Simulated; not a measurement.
# Ti3N2O: one candidate of a structure search, part 2 of 3

Where does this trial cell of Ti3N2O go when cell and atoms are let free?

DFT PBE, scalar-relativistic, plane waves, PAW. The steps go on from the part before.

## 4. Relaxation on the finer mesh

The end of the coarse run is made exact in the group found at a tolerance of 0.06 Å and reduced to its primitive cell.

File input.yaml:

```yaml
crystal:
  lattice:
    - [2.885758179, 0.0, 0.0]
    - [-1.4428790895, 2.4991398922, 0.0]
    - [0.0, 0.0, 8.2001171166]
  atoms:
    - { symbol: Ti, position: [0.6666666667, 0.3333333333, 0.0], spin: 0.33 }
    - { symbol: Ti, position: [0.6666666667, 0.3333333333, 0.326047891], spin: 0.33 }
    - { symbol: Ti, position: [0.6666666667, 0.3333333333, 0.673952109], spin: 0.33 }
    - { symbol: "N", position: [0.0, 0.0, 0.1686105616] }
    - { symbol: "N", position: [0.0, 0.0, 0.8313894384] }
    - { symbol: O, position: [0.0, 0.0, 0.5] }
basis:
  ecutwfc: 420
kpoints:
  mp_grid: { grid: [12, 12, 6] }
hamiltonian:
  xc: pbe
scf:
  occupations: { method: gaussian, width: 0.1 }
output:
  forces: true
  stress: true
  eigenvalues: true
  populations: true
magnetization:
  spin_polarized: true
relax:
  adjacent_minimum: "off"
  f_tol: 0.01
  max_steps: 80
  cell: { stress_tol: 0.05 }
```

Command:

```console
> dft run input.yaml --threads 1 --pin off --max-ram 2560MiB --backend cpu --events-out ev --progress --plain --runs-dir out
```

The log of the run:

```text
Warning: RAYON_NUM_THREADS=1 ignored (pool sized by the plan → 1); use --threads N
Engine: dft, x86_64-unknown-linux-gnu
Pseudopotentials: kind: paw
Pseudopotential: Ti, paw, valence charge 12, recommended cutoff 420 eV (normal), Ti.paw
Pseudopotential: N, paw, valence charge 5, recommended cutoff 420 eV (normal), N.paw
Pseudopotential: O, paw, valence charge 6, recommended cutoff 420 eV (normal), O.paw
Functional definition: PBE
  parameter kappa = 0.804
  parameter beta = 0.06672455060314922
  exchange = pbe_x(kappa = kappa, mu = beta*pi^2/3)
  correlation = pbe_c(beta = beta)
Crystal: 6 atoms, lattice volume = 59.139 Å³
Basis set: ecut = 420 eV, 1143 PW (Γ), exchange–correlation on 40×40×120 points (8 copies of the dense FFT grid, shifted against one another)
Bands: 33, of which v1, the nominal top of the filled ones, is band 26 counted from 1 (25 counted from 0)
Symmetry: 12 space group operations
Space group: P-6m2 (ITA 187), of the structure as read, at distance tolerance 3.9e-5 Å
Magnetic group: BNS 187.209 (UNI 1439), of the structure as read, at distance tolerance 3.9e-5 Å
k-points: 76 of 864 (time reversal used)
Non-local potential: Ti, projectors of the file, l = 0: 3, l = 1: 2, l = 2: 3, l = 3: 1
Non-local potential: N, projectors of the file, l = 0: 2, l = 1: 2, l = 2: 1
Non-local potential: O, projectors of the file, l = 0: 2, l = 1: 2, l = 2: 1
PAW form: soft (Blöchl's): semilocal exchange-correlation on the pseudo side does not see the compensation charge
PAW one-centre angular grid: Ti, 590 points (default); XC on 64 Gauss nodes
PAW one-centre angular grid: N, 110 points (default); XC on 64 Gauss nodes
PAW one-centre angular grid: O, 110 points (default); XC on 64 Gauss nodes
Initial density: superposition of atomic densities (chi_scale 0.1, normalization cell, long waves kept (reshape's long-wave potential 0.90 eV rms))
Starting moments: Σ|m| = 0.99 μB on 3 of 6 sites
Initial wavefunctions: pseudopotential atomic-orbital guess
Functional: x = pbe(κ = 0.804, μ = 0.2195149727645171), c = pbe(β = 0.06672455060314922)
SCF iter   1: F=—  HF=-8847.073385 eV  |F-HF|=—  |Δ(HF+E_count)|=         —  Δρ=7.40e-2 (↑7.28e-2 ↓7.40e-2)  dr2=4.78e1  dr2_m=3.16e-2  M=0.665 μB ∫|m|=0.762 μB  β_m=0.30  ethr=3.10e-3  ⟨swp⟩=5.1  Hψ=20185  notcnv=0
Mixer restart at iter 1: flushing history
preconditioner: auto → Kerker (q_TF=auto, 2.670 Å⁻¹)  [metal: Δε(μ)=0.013 eV  Ē_g=9.439 eV  σ=0.100 eV  W_gap=0.07  n_scr=24 (ndim 8)  ℏωp=25.6 eV  f_vac=0.000  D(μ)=3.74/eV (n_scr^D=38)]
spin=Collinear: Kerker preconditioning applied to the charge; magnetization (m = ρ↑ − ρ↓) channel mixes plain (no charge-response kernel on spin).
SCF iter   2: F=—  HF=-8844.663446 eV  |F-HF|=—  |Δ(HF+E_count)|=    2.41e0  Δρ=3.59e-2 (↑3.35e-2 ↓3.59e-2)  dr2=2.27e1  dr2_m=1.61e-2  M=0.710 μB ∫|m|=0.796 μB  β_m=0.44  ethr=3.10e-3  ⟨swp⟩=2.4  Hψ=9215  notcnv=0  defer=267
SCF iter   3: F=—  HF=-8843.125549 eV  |F-HF|=—  |Δ(HF+E_count)|=    1.54e0  Δρ=1.90e-2 (↑1.87e-2 ↓1.90e-2)  dr2=6.93e0  dr2_m=2.51e-3  M=0.825 μB ∫|m|=0.884 μB  β_m=0.52  ethr=3.10e-3  ⟨swp⟩=3.0  Hψ=8700  notcnv=0  defer=223
SCF iter   4: F=—  HF=-8842.193413 eV  |F-HF|=—  |Δ(HF+E_count)|=   9.32e-1  Δρ=1.55e-2 (↑1.55e-2 ↓1.47e-2)  dr2=9.70e-1  dr2_m=1.46e-3  M=0.890 μB ∫|m|=0.936 μB  β_m=0.61  ethr=3.10e-3  ⟨swp⟩=2.8  Hψ=8138  notcnv=0  defer=231
SCF iter   5: F=—  HF=-8842.620357 eV  |F-HF|=—  |Δ(HF+E_count)|=   4.27e-1  Δρ=8.64e-3 (↑8.48e-3 ↓8.64e-3)  dr2=3.17e-1  dr2_m=6.90e-4  M=0.912 μB ∫|m|=0.963 μB  β_m=0.69  ethr=1.87e-3  ⟨swp⟩=2.5  Hψ=9126  notcnv=0  defer=232
SCF iter   6: F=—  HF=-8842.586051 eV  |F-HF|=—  |Δ(HF+E_count)|=   3.43e-2  Δρ=3.86e-3 (↑3.86e-3 ↓3.58e-3)  dr2=8.66e-2  dr2_m=5.90e-4  M=0.957 μB ∫|m|=1.009 μB  β_m=0.85  ethr=6.09e-4  ⟨swp⟩=2.7  Hψ=7542  notcnv=0  defer=220
SCF iter   7: F=—  HF=-8842.581043 eV  |F-HF|=—  |Δ(HF+E_count)|=         —  Δρ=4.14e-3 (↑4.14e-3 ↓3.20e-3)  dr2=2.71e-2  dr2_m=5.25e-3  M=1.177 μB ∫|m|=1.228 μB  β_m=0.85  ethr=1.67e-4  ⟨swp⟩=2.2  Hψ=8013  notcnv=0  defer=221
Mixer restart at iter 7: flushing history
SCF iter   8: F=—  HF=-8842.588048 eV  |F-HF|=—  |Δ(HF+E_count)|=   7.00e-3  Δρ=3.09e-3 (↑3.09e-3 ↓2.74e-3)  dr2=7.46e-3  dr2_m=4.21e-3  M=1.300 μB ∫|m|=1.358 μB  β_m=0.80  ethr=5.21e-5  ⟨swp⟩=2.0  Hψ=7178  notcnv=0  defer=224
SCF iter   9: F=—  HF=-8842.594597 eV  |F-HF|=—  |Δ(HF+E_count)|=   6.55e-3  Δρ=2.76e-3 (↑2.36e-3 ↓2.76e-3)  dr2=1.31e-3  dr2_m=3.37e-3  M=1.445 μB ∫|m|=1.517 μB  β_m=0.96  ethr=1.44e-5  ⟨swp⟩=2.3  Hψ=8809  notcnv=0  defer=222
SCF iter  10: F=—  HF=-8842.599116 eV  |F-HF|=—  |Δ(HF+E_count)|=   4.52e-3  Δρ=1.83e-3 (↑1.83e-3 ↓1.57e-3)  dr2=7.23e-4  dr2_m=1.43e-3  M=1.539 μB ∫|m|=1.624 μB  β_m=0.98  ethr=2.51e-6  ⟨swp⟩=2.1  Hψ=8461  notcnv=0  defer=222
SCF iter  11: F=—  HF=-8842.600559 eV  |F-HF|=—  |Δ(HF+E_count)|=   1.44e-3  Δρ=9.73e-4 (↑6.77e-4 ↓9.73e-4)  dr2=1.38e-3  dr2_m=1.67e-4  M=1.596 μB ∫|m|=1.693 μB  β_m=0.99  ethr=1.39e-6  ⟨swp⟩=2.1  Hψ=8842  notcnv=0  defer=223
SCF iter  12: F=—  HF=-8842.600486 eV  |F-HF|=—  |Δ(HF+E_count)|=   7.21e-5  Δρ=7.92e-4 (↑4.22e-4 ↓7.92e-4)  dr2=4.25e-4  dr2_m=1.86e-4  M=1.641 μB ∫|m|=1.751 μB  β_m=1.00  ethr=1.39e-6  ⟨swp⟩=2.2  Hψ=8834  notcnv=0  defer=223
SCF iter  13: F=—  HF=-8842.600708 eV  |F-HF|=—  |Δ(HF+E_count)|=   2.22e-4  Δρ=2.72e-4 (↑2.32e-4 ↓2.72e-4)  dr2=1.47e-5  dr2_m=3.31e-5  M=1.626 μB ∫|m|=1.734 μB  β_m=1.00  ethr=8.17e-7  ⟨swp⟩=2.0  Hψ=7105  notcnv=0  defer=222
SCF iter  14: F=—  HF=-8842.600779 eV  |F-HF|=—  |Δ(HF+E_count)|=   7.11e-5  Δρ=1.85e-4 (↑1.85e-4 ↓1.82e-4)  dr2=5.70e-6  dr2_m=1.64e-5  M=1.610 μB ∫|m|=1.715 μB  β_m=0.82  ethr=2.82e-8  ⟨swp⟩=3.0  Hψ=9360  notcnv=0  defer=222
SCF iter  15: F=—  HF=-8842.600787 eV  |F-HF|=—  |Δ(HF+E_count)|=   8.10e-6  Δρ=7.43e-5 (↑7.43e-5 ↓7.13e-5)  dr2=1.11e-6  dr2_m=2.78e-6  M=1.613 μB ∫|m|=1.719 μB  β_m=0.82  ethr=1.10e-8  ⟨swp⟩=2.0  Hψ=8224  notcnv=0  defer=222
SCF iter  16: F=—  HF=-8842.600789 eV  |F-HF|=—  |Δ(HF+E_count)|=   1.24e-6  Δρ=2.39e-5 (↑1.71e-5 ↓2.39e-5)  dr2=3.71e-7  dr2_m=2.03e-7  M=1.616 μB ∫|m|=1.723 μB  β_m=0.91  ethr=2.14e-9  ⟨swp⟩=2.7  Hψ=9016  notcnv=0  defer=222
SCF iter  17: F=—  HF=-8842.600789 eV  |F-HF|=—  |Δ(HF+E_count)|=   3.94e-7  Δρ=6.54e-6 (↑4.32e-6 ↓6.54e-6)  dr2=7.55e-8  dr2_m=1.20e-8  M=1.615 μB ∫|m|=1.722 μB  β_m=0.96  ethr=7.14e-10  ⟨swp⟩=2.0  Hψ=7616  notcnv=0  defer=222
SCF iter  18: F=—  HF=-8842.600789 eV  |F-HF|=—  |Δ(HF+E_count)|=   2.00e-8  Δρ=5.90e-7 (↑4.84e-7 ↓5.90e-7)  dr2=2.60e-9  dr2_m=1.72e-11  M=1.615 μB ∫|m|=1.721 μB  β_m=0.95  ethr=1.45e-10  ⟨swp⟩=2.0  Hψ=7167  notcnv=0  defer=222
iter 19 did not close the SCF: its close was put off until two iterations running show no level that it waits for move by more than its bar (scf_convergence_deferred on its scf_iter line)
SCF iter  19: F=-8842.600789 eV  HF=-8842.600789 eV  |F-HF|=6.57e-10  |Δ(HF+E_count)|=  2.00e-11  Δρ=3.44e-7 (↑2.67e-7 ↓3.44e-7)  dr2=7.14e-10  dr2_m=1.15e-11  M=1.615 μB ∫|m|=1.721 μB  β_m=0.90  ethr=4.99e-12  ⟨swp⟩=7.9  Hψ=19078  notcnv=0
iter 20 did not close the SCF: its close was put off until two iterations running show no level that it waits for move by more than its bar (scf_convergence_deferred on its scf_iter line)
SCF iter  20: F=-8842.600789 eV  HF=-8842.600789 eV  |F-HF|=8.37e-11  |Δ(HF+E_count)|=  9.09e-12  Δρ=1.54e-7 (↑1.49e-7 ↓1.54e-7)  dr2=8.85e-11  dr2_m=6.95e-13  M=1.615 μB ∫|m|=1.721 μB  β_m=0.75  ethr=1.37e-12  ⟨swp⟩=1.0  Hψ=11959  notcnv=0
SCF iter  21: F=-8842.600789 eV  HF=-8842.600789 eV  |F-HF|=1.46e-11  |Δ(HF+E_count)|=  1.09e-11  Δρ=6.44e-8 (↑2.63e-8 ↓6.44e-8)  dr2=1.72e-11  dr2_m=3.56e-13  M=1.615 μB ∫|m|=1.721 μB  ethr=1.00e-12  ⟨swp⟩=1.0  Hψ=10640  notcnv=0
SCF 1 converged in 21 iterations: F = -8842.600789 eV  dr2 = 1.72e-11
relax step   1: F+E_penalty+E_count = -8842.60078911 eV  Δ(F+E_penalty+E_count) = +0.000e0 eV  max|allowed force component| = 2.310e-2 eV/Å  Δτ_max = 0.0000 Å  P = +0.186 GPa  Ω = 59.139 Å³  (21 SCF iters, dr2 threshold 1.00e-7 eV, accepted)
[... 16 lines left out ...]
relax step   2: F+E_penalty+E_count = -8842.60082423 eV  Δ(F+E_penalty+E_count) = -3.511e-5 eV  max|allowed force component| = 3.886e-3 eV/Å  Δτ_max = 0.0007 Å  P = +0.086 GPa  Ω = 59.143 Å³  energy of the carried Pulay correction = -1.563e-5 eV  (8 SCF iters, dr2 threshold 6.00e-7 eV, accepted)
[... 12 lines left out ...]
relax step   3: F+E_penalty+E_count = -8842.60081729 eV  Δ(F+E_penalty+E_count) = +6.938e-6 eV  max|allowed force component| = 2.104e-3 eV/Å  Δτ_max = 0.0001 Å  P = -0.002 GPa  Ω = 59.172 Å³  energy of the carried Pulay correction = -1.069e-4 eV  (7 SCF iters, dr2 threshold 2.10e-7 eV, accepted)
[... 12 lines left out ...]
relax step   4: F+E_penalty+E_count = -8842.60087459 eV  Δ(F+E_penalty+E_count) = -5.730e-5 eV  max|allowed force component| = 2.094e-3 eV/Å  Δτ_max = 0.0000 Å  P = +0.000 GPa  Ω = 59.172 Å³  stress off target by 6.82e-3 GPa  SCF on the basis re-selected at this cell (its energy is not comparable with the rows above)  (8 SCF iters)
basis re-selected at this cell: Δ(F+E_penalty+E_count) = -5.730e-5 eV, ΔP = +0.003 GPa vs the last step (what re-selecting the basis moved, of the pressure what is left beyond the Pulay correction that the steps carried, after the strain that the cell walked since its last selection, with what the two solves' SCF thresholds leave and, on support functions, any second-order correction that the steps lacked; it is no measure of the basis error at this ecutwfc). This SCF's stress stands 6.82e-3 GPa from its target on what of the cell is left free (relax.cell.stress_tol is 5.00e-2 GPa) and its largest allowed force component is 2.09e-3 eV/Å (relax.f_tol is 1.00e-2 eV/Å): within both
an SCF from ferrimagnetic starting moments (0.50, -0.37, 0.37, 0.00, 0.00, 0.00 Bohr magnetons, atom by atom) was not made, so that it is not known whether that order lies lower: the deck asks for what bars it, or types moments that do (magnetization.spin_polarized, in the input reference, names some of the keys), or the run goes by scf.lower_state_search: light, the default, which as a rule tries one only behind a close that has lost an order of both signs, or on which an open d or half-filled 4f shell of a PAW file has lost a moment that was set nearer to Hund's than to what is left; or, under a Hubbard U, one that names an f shell that the input leaves bare beside given moments, or a larger moment for a shell of low spin that is given one. standard, with a start from the atoms, tries one behind each close (in a relaxation, ahead of its steps or at their end). To set out from that order, type those moments (crystal.atoms[].spin; where shells were raised to Hund's moment, beside crystal.symmetry.detect: false) under scf.lower_state_search: light. The bands of the close that named these starting moments, or of the one ahead of a search that led to it (under cold or Methfessel-Paxton smearing those of the Gaussian ahead of it) read a cost of +16.18 meV for the turn to them, carried on from a small turn (+16.18 by the pairs of d shells alone)
SCF converged after 8 iterations
Magnetization: 1.6219 μB (26.8110 up, 25.1890 down)
Absolute magnetization: 1.7289 μB (∫|ρ↑−ρ↓|, with the PAW one-centre terms)
Spin contamination: 0.0079 ħ² per cell (⟨S²⟩ above its minimum at these occupations)
Per-site moments (μB) at R_I (Å): [(0.3825754187217559, 0.8934848358003383), (0.2749636781896616, 0.8696995552629305), (0.27496367818966183, 0.8696995552629307), (-0.018157433255582597, 0.8696995552629305), (-0.01815743325558258, 0.8696995552629307), (-0.004107791412493997, 0.904792867712168)]
Free energy (F): -8842.600875 eV
Harris-Foulkes:  -8842.600875 eV  (|F-HF|=1.82e-12)
Internal energy: -8842.585515 eV  (E = F + TS)
E sigma→0 (E₀):  -8842.593195 eV
Entropy (-TS):   -0.015360 eV (-2.560 meV/atom)
Fermi energy:    15.835156 eV
--- Per-component energies (eV) ---
  E_band       = -305.775011
  E_kinetic    = 1263.661658
  E_local      = -2582.288283  (includes V_loc(G=0)·N_el)
  E_nonlocal   = 159.606514
  E_hartree    = 1029.409030
  E_xc         = -491.931356
  E_vxc        = -620.534630  (∫ρ·V_xc dr)
  E_paw        = -3554.475043  (= ΣΔE_a)
  E_vpaw       = -585.041343  (= ΣTr[D̂ρ^β])
  E_aug_tail   = 0.003016  (compensation charges beyond the density's cutoff)
  E_ewald      = -4666.571050
  E_smearing   = -0.015360  (= −TS)
  E_closure    = 0.000000  (closes the sum)
  Σ components = -8842.600875   (vs F -8842.600875, Δ=0.00e0)
--- Forces (eV/Å), atoms counted from 1 ---
  atom   1  Ti    -0.00000000    -0.00000000     0.00000000
  atom   2  Ti    -0.00000000    -0.00000000    -0.00209389
  atom   3  Ti    -0.00000000    -0.00000000     0.00209389
  atom   4  N     -0.00000000    -0.00000000     0.00023523
  atom   5  N     -0.00000000    -0.00000000    -0.00023523
  atom   6  O     -0.00000000    -0.00000000     0.00000000
  max |Σ_I F_I| component: 1.02e-15 eV/Å
--- Stress (GPa, compression-positive) ---
       -0.002794       0.000000      -0.000000
        0.000000      -0.002794      -0.000000
       -0.000000      -0.000000       0.006824
  P = ⅓ Tr σ = 0.0004 GPa (0.004 kbar)
--- Band table (eV; the first three rows and the last of 152) ---
  k-point 0 ↑: bands = ["-41.4779", "-41.4397", "-41.2756", "-17.9231", "-17.8782", "-17.4844", "-17.4844", "-17.4563", "-17.4563", "-17.3267", "-17.3267", "-17.2383", "-4.6096", "0.2231", "1.0781", "8.6022", "9.4360", "11.0769", "11.0769", "12.8372", "12.8372", "13.1812", "13.1812", "13.3645", "13.6650", "16.3550", "16.3550", "16.4786", "16.4786", "17.2680", "17.8677", "18.1918", "18.1918"]
[... 3 lines left out ...]
--- Relaxed structure (3 steps of the walk, 3 accepted, 1 SCFs on fresh bases) ---
  F+E_penalty+E_count = -8842.60087459 eV   max|allowed force component| = 2.094e-3 eV/Å   (the final SCF, on the basis selected at the relaxed cell)
  cell:  # Å, volume = 59.1717 Å³
    - [2.8851727754688805, 0.0, 0.0]
    - [-1.4425863877344403, 2.4986329178633064, 0.0]
    - [0.0, 0.0, 8.208044201888818]
  atoms:
    - { symbol: Ti, position: [0.6666666666666667, 0.33333333333333337, 0.0] }
    - { symbol: Ti, position: [0.6666666666666667, 0.33333333333333337, 0.32614200504593605] }
    - { symbol: Ti, position: [0.6666666666666667, 0.33333333333333337, 0.6738579949540641] }
    - { symbol: N, position: [-2.7755575615628914e-17, 4.281317278621005e-36, 0.16867944150560643] }
    - { symbol: N, position: [-2.7755575615628914e-17, 4.281317278621005e-36, 0.8313205584943938] }
    - { symbol: O, position: [-2.7755575615628914e-17, 1.070329319655251e-35, 0.5] }
--- Löwdin populations: 6 sites ---
  site symbol       q [e]    m [muB]
     0     Ti     11.1874     0.6505
     1     Ti     11.1914     0.4782
     2     Ti     11.1914     0.4782
     3      N      5.7400    -0.0208
     4      N      5.7400    -0.0208
     5      O      6.7110    -0.0089
  spilling = 0.004592 (of n_electrons = 52.000000)
```

It took 3.2 min on 1 thread of Intel Xeon at 2.70GHz, shared host; peak memory 0.54 GiB.

Relaxation path:

```csv
step,E - E(step 1) (eV/cell),largest force component (eV/Å),pressure (GPa),volume (Å³)
1,0.0000,0.0231,0.19,59.14
2,0.0000,0.0039,0.09,59.14
3,0.0000,0.0021,0.00,59.17
4,-0.0001,0.0021,0.00,59.17
```

Step 1 is the start. Step 4 repeats the geometry before it on a plane-wave basis chosen anew for that cell, so its energy need not be comparable with the rows above.

|  | before | after | change |
| --- | --- | --- | --- |
| a (Å) | 2.886 | 2.885 | 0.0 % |
| b (Å) | 2.886 | 2.885 | 0.0 % |
| c (Å) | 8.200 | 8.208 | +0.1 % |
| volume (Å³/atom) | 9.86 | 9.86 | +0.1 % |
| shortest distance (Å) | 2.108 | 2.108 | 0.0 % |
| space group (0.01 Å) | P-6m2 | P-6m2 | same |

The run keeps the 12 symmetry operations of the start, so it could not have lowered the symmetry.

Site by site:

```csv
atom,moment in the atom's sphere (μB),Löwdin electrons
Ti1,0.38,11.19
Ti2,0.27,11.19
Ti3,0.27,11.19
N4,-0.02,5.74
N5,-0.02,5.74
O6,0.00,6.71
```

The Löwdin counts miss 0.24 of the 52 electrons, which the atomic orbitals do not span, so they are no charges.

[end of part 2 of 3]
